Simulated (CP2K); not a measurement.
# Si3NH8 (SMILES N[Si]([SiH3])[SiH3]): AM1

What is the vertical doublet–quartet gap of Si3NH8 at AM1? The job is set up through an ASE script.

The calculation is run with CP2K 2026.2.

4 further runs of the same task are left out: 4 that didn't finish.

### Step 1. The molecule

Si3NH8: 12 atoms, total charge 0, spin state doublet. SMILES: `N[Si]([SiH3])[SiH3]`. The shape is that of a GFN2-xTB optimisation. This is one conformer, not always the lowest.

Bond lengths: N1–Si2 1.745 Å, Si2–Si3 2.306 Å, Si2–Si4 2.306 Å, N1–H5 1.007 Å, N1–H6 1.007 Å, Si3–H7 1.468 Å, Si3–H8 1.472 Å, Si3–H9 1.471 Å, Si4–H10 1.471 Å, Si4–H11 1.472 Å, Si4–H12 1.468 Å. Some angles: N1–Si2–Si3 104.4°, N1–Si2–Si4 104.4°, Si3–Si2–Si4 125.8°, Si2–N1–H5 120.5°, Si2–N1–H6 120.5°, Si2–Si3–H7 107.6°, Si2–Si3–H8 120.8°, Si2–Si3–H9 110.9°, Si2–Si4–H10 110.8°, Si2–Si4–H11 120.9°.

### Step 2. Energy and forces at AM1

Input file run.py:

```python
import numpy as np
from ase import Atoms
from ase.calculators.cp2k import CP2K

atoms = Atoms(['N', 'Si', 'Si', 'Si', 'H', 'H', 'H', 'H', 'H', 'H', 'H', 'H'],
              positions=[(-0.816750, 1.608170, -0.133790),
                         (0.437110, 0.425610, 0.139090),
                         (-0.246910, -0.712760, 2.024280),
                         (0.809250, -0.503780, -1.938650),
                         (-0.792490, 2.199290, -0.948840),
                         (-1.219240, 2.113770, 0.638600),
                         (0.826630, -1.643550, 2.393850),
                         (-1.476810, -1.521480, 2.011320),
                         (-0.423860, 0.208810, 3.157250),
                         (1.236400, 0.523460, -2.900740),
                         (-0.253830, -1.243940, -2.637350),
                         (1.920510, -1.453620, -1.805010)])
atoms.set_cell([19.4, 19.8, 22.1])
atoms.center()
cp2k_input = """
&FORCE_EVAL
   METHOD QUICKSTEP
   &DFT
      MULTIPLICITY 2
      SPIN_POLARIZED T
      &QS
         METHOD AM1
         EPS_DEFAULT 1.0E-10
         &SE
            &COULOMB
               CUTOFF [angstrom] 50
               RC_RANGE [angstrom] 0
            &END COULOMB
            &EXCHANGE
               CUTOFF [angstrom] 50
               RC_RANGE [angstrom] 0
            &END EXCHANGE
         &END SE
      &END QS
      # no periodic images
      &POISSON
         PERIODIC NONE
         POISSON_SOLVER ANALYTIC
      &END POISSON
      &SCF
         SCF_GUESS ATOMIC
         EPS_SCF 1.0E-07
         MAX_SCF 30
         &OT
            MINIMIZER DIIS
            PRECONDITIONER FULL_ALL
         &END OT
         &OUTER_SCF
            EPS_SCF 1.0E-07
            MAX_SCF 10
         &END OUTER_SCF
      &END SCF
      &PRINT
         &MOMENTS
            PERIODIC F
            REFERENCE COM
            MAX_MOMENT 1
         &END MOMENTS
         &MO_CUBES
            NLUMO 5
            NHOMO -1
            WRITE_CUBE F
         &END MO_CUBES
         &HIRSHFELD OFF
         &END HIRSHFELD
      &END PRINT
   &END DFT
   &SUBSYS
   &END SUBSYS
&END FORCE_EVAL
"""
calc = CP2K(command="cp2k.psmp -s", label="mol", inp=cp2k_input, basis_set=None, basis_set_file=None, potential_file=None, pseudo_potential=None, xc=None, cutoff=None, max_scf=None, charge=None, uks=False,
            force_eval_method=None, print_level="LOW", poisson_solver=None, stress_tensor=False)
atoms.calc = calc
e = atoms.get_potential_energy()
f = atoms.get_forces()
print(f"energy = {e:.6f} eV")
print("forces (eV/angstrom):")
for s, v in zip(atoms.get_chemical_symbols(), f):
    print(f"{s:2s} {v[0]:10.5f} {v[1]:10.5f} {v[2]:10.5f}")
```

Command:

```bash
$ OMP_NUM_THREADS=1 python run.py
```

The program printed:

```text
energy = -566.963720 eV
forces (eV/angstrom):
N     1.40045    0.35584    0.39473
Si   -1.99536    1.90120   -0.43687
Si   -0.06219   -0.78431    1.12685
Si    0.53059   -0.67057   -1.07051
H    -0.12933   -0.62615    0.54836
H     0.17992   -0.56339   -0.59706
H     0.06718   -0.01441    0.00446
H     0.02755    0.12096   -0.28748
H     0.06107    0.11053   -0.13678
H    -0.01493    0.09713    0.15311
H    -0.12809    0.09282    0.27369
H     0.06315   -0.01964    0.02750
```

mol.out:

```text
CP2K| version string:                                       CP2K version 2026.2
 CP2K| Input file name                                                   mol.inp

 GLOBAL| Basis set file name                                           BASIS_SET
 GLOBAL| Potential file name                                           POTENTIAL
 GLOBAL| Coordinate file name                                      __STD_INPUT__
 GLOBAL| Method name                                                        CP2K
 GLOBAL| Project name                                                        mol
 GLOBAL| Run type                                                   ENERGY_FORCE
 GLOBAL| FFT library                                                       FFTW3
 GLOBAL| Diagonalization library                                       ScaLAPACK
 GLOBAL| Global print level                                                  LOW
 GLOBAL| Total number of message passing processes                             1
 GLOBAL| Number of threads for this process                                    1
 GLOBAL| CPU model name                                                  UNKNOWN

 GENERATE|  Preliminary Number of Bonds generated:                             0
 GENERATE|  Achieved consistency in connectivity generation.

[... 3 lines left out ...]
 *** WARNING in qs_kind_types.F:2264 :: Information provided in the input ***
[... 79 lines left out ...]
  Step     Update method      Time    Convergence         Total energy    Change
[... 17 lines left out ...]
  Heat of formation [kcal/mol]:                                24.54011873813843
[... 14 lines left out ...]
  Step     Update method      Time    Convergence         Total energy    Change
[... 14 lines left out ...]
  Total energy [eV]:                                         -566.96371954201470
[... 4 lines left out ...]
  outer SCF iter =    2 RMS gradient =   0.84E-07 energy =        -20.8355342209
[... 2 lines left out ...]
 SE_DIPOLE| Dipole type                                             non-periodic
[... 1 line left out ...]
 SE_DIPOLE| Moment [Debye]          0.32382661      -1.51311021       0.00404248
[... 2 lines left out ...]
 *** WARNING in qs_scf_post_se.F:140 :: Printing of MO cube files not ***
[... 28 lines left out ...]
 -------------------------------------------------------------------------------
```

It took 1.3 s on 1 thread of Arm Neoverse V2, shared host.

### Step 3. The quartet

Input file run.py:

```python
import numpy as np
from ase import Atoms
from ase.calculators.cp2k import CP2K

atoms = Atoms(['N', 'Si', 'Si', 'Si', 'H', 'H', 'H', 'H', 'H', 'H', 'H', 'H'],
              positions=[(-0.816750, 1.608170, -0.133790),
                         (0.437110, 0.425610, 0.139090),
                         (-0.246910, -0.712760, 2.024280),
                         (0.809250, -0.503780, -1.938650),
                         (-0.792490, 2.199290, -0.948840),
                         (-1.219240, 2.113770, 0.638600),
                         (0.826630, -1.643550, 2.393850),
                         (-1.476810, -1.521480, 2.011320),
                         (-0.423860, 0.208810, 3.157250),
                         (1.236400, 0.523460, -2.900740),
                         (-0.253830, -1.243940, -2.637350),
                         (1.920510, -1.453620, -1.805010)])
atoms.set_cell([19.4, 19.8, 22.1])
atoms.center()
inp = """
&FORCE_EVAL
  METHOD QS
  &DFT
    MULTIPLICITY 4
    UKS T
    # Quickstep
    &QS
      METHOD AM1
      EPS_DEFAULT 1.0E-10
      &SE
        &COULOMB
          CUTOFF [angstrom] 50
          RC_RANGE [angstrom] 0
        &END COULOMB
        &EXCHANGE
          CUTOFF [angstrom] 50
          RC_RANGE [angstrom] 0
        &END EXCHANGE
      &END SE
    &END QS
    # no periodic images
    &POISSON
      PERIODIC NONE
      POISSON_SOLVER ANALYTIC
    &END POISSON
    &SCF
      SCF_GUESS ATOMIC
      EPS_SCF 1.0E-07
      MAX_SCF 150
      ADDED_MOS 8
      &DIAGONALIZATION
        ALGORITHM STANDARD
      &END DIAGONALIZATION
      &MIXING
        METHOD DIRECT_P_MIXING
        ALPHA 0.4
      &END MIXING
    &END SCF
    # extra output
    &PRINT
      &MOMENTS
        PERIODIC F
        REFERENCE COM
        MAX_MOMENT 1
      &END MOMENTS
      &MO ON
        ENERGIES T
        OCCUPATION_NUMBERS T
        NDIGITS 6
        &EACH
          QS_SCF 0
        &END EACH
        ADD_LAST NUMERIC
      &END MO
      &HIRSHFELD OFF
      &END HIRSHFELD
    &END PRINT
  &END DFT
  # structure
  &SUBSYS
  &END SUBSYS
&END FORCE_EVAL
"""
calc = CP2K(command="cp2k.psmp -s", label="molecule", inp=inp, basis_set=None, basis_set_file=None, potential_file=None, pseudo_potential=None, xc=None, cutoff=None, max_scf=None, charge=None, uks=False,
            force_eval_method=None, print_level="LOW", poisson_solver=None, stress_tensor=False)
atoms.calc = calc
e = atoms.get_potential_energy()
f = atoms.get_forces()
print(f"energy = {e:.6f} eV")
print("forces (eV/angstrom):")
for s, v in zip(atoms.get_chemical_symbols(), f):
    print(f"{s:2s} {v[0]:10.5f} {v[1]:10.5f} {v[2]:10.5f}")
```

Command:

```bash
$ OMP_NUM_THREADS=1 python run.py
```

The program printed:

```text
energy = -564.173796 eV
forces (eV/angstrom):
N     2.31210   -0.38656    0.59665
Si   -1.90775    4.23894   -0.28885
Si   -0.70285   -1.86256    1.90245
Si    0.38300   -1.64934   -2.16361
H    -0.22661   -0.60665    0.42775
H     0.03239   -0.55581   -0.54033
H     0.10457    0.07242   -0.13142
H     0.03235    0.10235   -0.22071
H     0.12501    0.27715   -0.38751
H    -0.08885    0.23906    0.42079
H    -0.09006    0.08024    0.21782
H     0.02670    0.05076    0.16698
```

molecule.out:

```text
CP2K| version string:                                       CP2K version 2026.2
 CP2K| Input file name                                              molecule.inp

 GLOBAL| Basis set file name                                           BASIS_SET
 GLOBAL| Potential file name                                           POTENTIAL
 GLOBAL| Coordinate file name                                      __STD_INPUT__
 GLOBAL| Method name                                                        CP2K
 GLOBAL| Project name                                                   molecule
 GLOBAL| Run type                                                   ENERGY_FORCE
 GLOBAL| FFT library                                                       FFTW3
 GLOBAL| Diagonalization library                                       ScaLAPACK
 GLOBAL| Global print level                                                  LOW
 GLOBAL| Total number of message passing processes                             1
 GLOBAL| Number of threads for this process                                    1
 GLOBAL| CPU model name                                                  UNKNOWN

 GENERATE|  Preliminary Number of Bonds generated:                             0
 GENERATE|  Achieved consistency in connectivity generation.

 *** WARNING in qs_kind_types.F:2264 :: Information provided in the input ***
[... 5 lines left out ...]
 *** WARNING in qs_kind_types.F:2264 :: Information provided in the input ***
[... 160 lines left out ...]
  *** SCF run converged in    94 steps ***
[... 9 lines left out ...]
  Heat of formation [kcal/mol]:                                80.39572918187845
[... 26 lines left out ...]
 SE_DIPOLE| Moment [a.u.]           0.17333051      -0.98858791      -0.00320449
[... 1 line left out ...]
 SE_DIPOLE| Derivative [a.u.]       0.00000000       0.00000000       0.00000000
[... 27 lines left out ...]
 -------------------------------------------------------------------------------
```

It took 0.8 s on 1 thread of Arm Neoverse V2, shared host.

### Step 4. What came out

Level: AM1.

```
                                        quantity          value
                           doublet: total energy   -20.83553 Eh
                          doublet: dipole moment         1.55 D
                      doublet: heat of formation  16.1 kcal/mol
                           quartet: total energy   -20.73301 Eh
                          quartet: dipole moment         2.55 D
     quartet: HOMO energy (highest over α and β)       -7.77 eV
      quartet: LUMO energy (lowest over α and β)       -3.66 eV
                      quartet: heat of formation  80.4 kcal/mol
vertical energy of the quartet above the doublet       2.790 eV
```

**Reading.** At this shape the quartet lies 2.79 eV (269 kJ/mol) above the doublet.
